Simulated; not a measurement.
# CH4OSSi: rigid scan of one bond length, by script

How does the energy of CH4OSSi change as one bond is stretched? The task is a rigid scan of one bond length, for CH4OSSi. SMILES: O[SiH]1CS1.

All numbers are computed with an electronic-structure code through its Python package. Level of theory: Hartree-Fock/def2-SVP.

## Step 1: The structure

Bond lengths: O1–Si2 1.587 Å, Si2–C3 1.789 Å, Si2–S4 2.221 Å, C3–S4 1.715 Å, O1–H5 0.999 Å, Si2–H6 1.495 Å, C3–H7 1.142 Å, C3–H8 1.024 Å. Angles: O1–Si2–C3 117.5°, O1–Si2–S4 103.3°, O1–Si2–H6 115.3°, C3–Si2–S4 49.2°, C3–Si2–H6 124.3°, S4–Si2–H6 102.3°, Si2–O1–H5 117.8°, Si2–C3–S4 78.7°, Si2–C3–H7 115.0°, Si2–C3–H8 119.4°, S4–C3–H7 111.3°, S4–C3–H8 119.6°, H7–C3–H8 109.9°, Si2–S4–C3 52.2°.

No structure file is read: the coordinates are typed or built in the script.

## Step 2: The script

File scan.py:

```python
import dft
import numpy as np

mol = (
    dft.Crystal.molecule()
    .atom("O", [-1.4998, 1.0579, -0.164])
    .atom("Si", [-0.076, 0.6732, 0.4219])
    .atom("C", [0.453, -1.0279, 0.2562])
    .atom("S", [0.9028, -0.3845, -1.2687])
    .atom("H", [-1.6651, 0.8889, -1.1351])
    .atom("H", [0.8499, 1.8235, 0.6554])
    .atom("H", [1.3706, -1.3103, 0.8744])
    .atom("H", [-0.2432, -1.7779, 0.3041])
)

symbols = [site.symbol for site in mol.cartesian_sites]
start = np.array([site.position_ang for site in mol.cartesian_sites])
axis = (start[6] - start[2]) / np.linalg.norm(start[6] - start[2])
moving = [6]
lengths, energies = [1.005, 1.051, 1.096, 1.142, 1.188, 1.233, 1.279, 1.347], []
for length in lengths:
    xyz = start.copy()
    xyz[moving] += (length - np.linalg.norm(start[6] - start[2])) * axis
    point = dft.Crystal.molecule()
    for symbol, place in zip(symbols, xyz):
        point = point.atom(symbol, place.tolist())
    job = (
        point.calculation()
        .basis(gaussian="def2-SVP")
        .functional("hf")
    )
    rep = job.run().report
    energies.append(rep["free_energy_ev"])
    print(f"r = {length:6.3f} A  E = {energies[-1]:.5f} eV  <S^2> = {abs(rep['mean_field']['state']['spin_squared']):.3f}")

fit = np.polynomial.Polynomial.fit(lengths, np.array(energies) - min(energies), 4).convert()
roots = [r.real for r in fit.deriv().roots() if abs(r.imag) < 1e-9 and fit.deriv(2)(r.real) > 0]
r_e = min(roots, key=lambda r: abs(r - lengths[int(np.argmin(energies))]))
print(f"minimum of the fit at {r_e:.4f} A, force constant {fit.deriv(2)(r_e):.2f} eV/A^2")
```

## Step 3: Running it

The run is started by

```sh
$ python scan.py
```

The log of the run:

```text
r =  1.005 A  E = -21801.73298 eV  <S^2> = 0.000
r =  1.051 A  E = -21801.85816 eV  <S^2> = 0.000
r =  1.096 A  E = -21801.88850 eV  <S^2> = 0.000
r =  1.142 A  E = -21801.84703 eV  <S^2> = 0.000
r =  1.188 A  E = -21801.74965 eV  <S^2> = 0.000
r =  1.233 A  E = -21801.61357 eV  <S^2> = 0.000
r =  1.279 A  E = -21801.44350 eV  <S^2> = 0.000
r =  1.347 A  E = -21801.15247 eV  <S^2> = 0.000
minimum of the fit at 1.0912 A, force constant 35.73 eV/A^2
```

It took 3.9 s on 1 thread of Intel Xeon 6975P-C (Granite Rapids), shared host; peak memory 0.21 GiB.

## Step 4: The engine's runs

The 8 runs, in the order started:

| run | distance (Å) | energy from run 3 (eV) | SCF cycles | CPU time (s) |
| --- | --- | --- | --- | --- |
| 1 | 1.00 | 0.1555 | 11 | 0.44 |
| 2 | 1.05 | 0.0303 | 11 | 0.44 |
| 3 | 1.10 | 0.0000 | 11 | 0.44 |
| 4 | 1.14 | 0.0415 | 11 | 0.43 |
| 5 | 1.19 | 0.1388 | 11 | 0.43 |
| 6 | 1.23 | 0.2749 | 11 | 0.44 |
| 7 | 1.28 | 0.4450 | 11 | 0.43 |
| 8 | 1.35 | 0.7360 | 11 | 0.44 |

## Step 5: What came out

```
                        quantity     value
bond length at the fit's minimum  1.0912 Å
                   runs compared         8
                 range of energy  0.736 eV
      lowest point, distance (Å)      1.10
```

The lowest point, at 1.10, lies inside the range. The ends stand 0.156 and 0.736 eV above it. What to keep in mind:
- The rest of the molecule is held rigid at a force-field or estimated start geometry, and the basis set is modest; single-reference methods fail as a bond breaks.
- The orbitals are restricted, so S² is zero by construction.
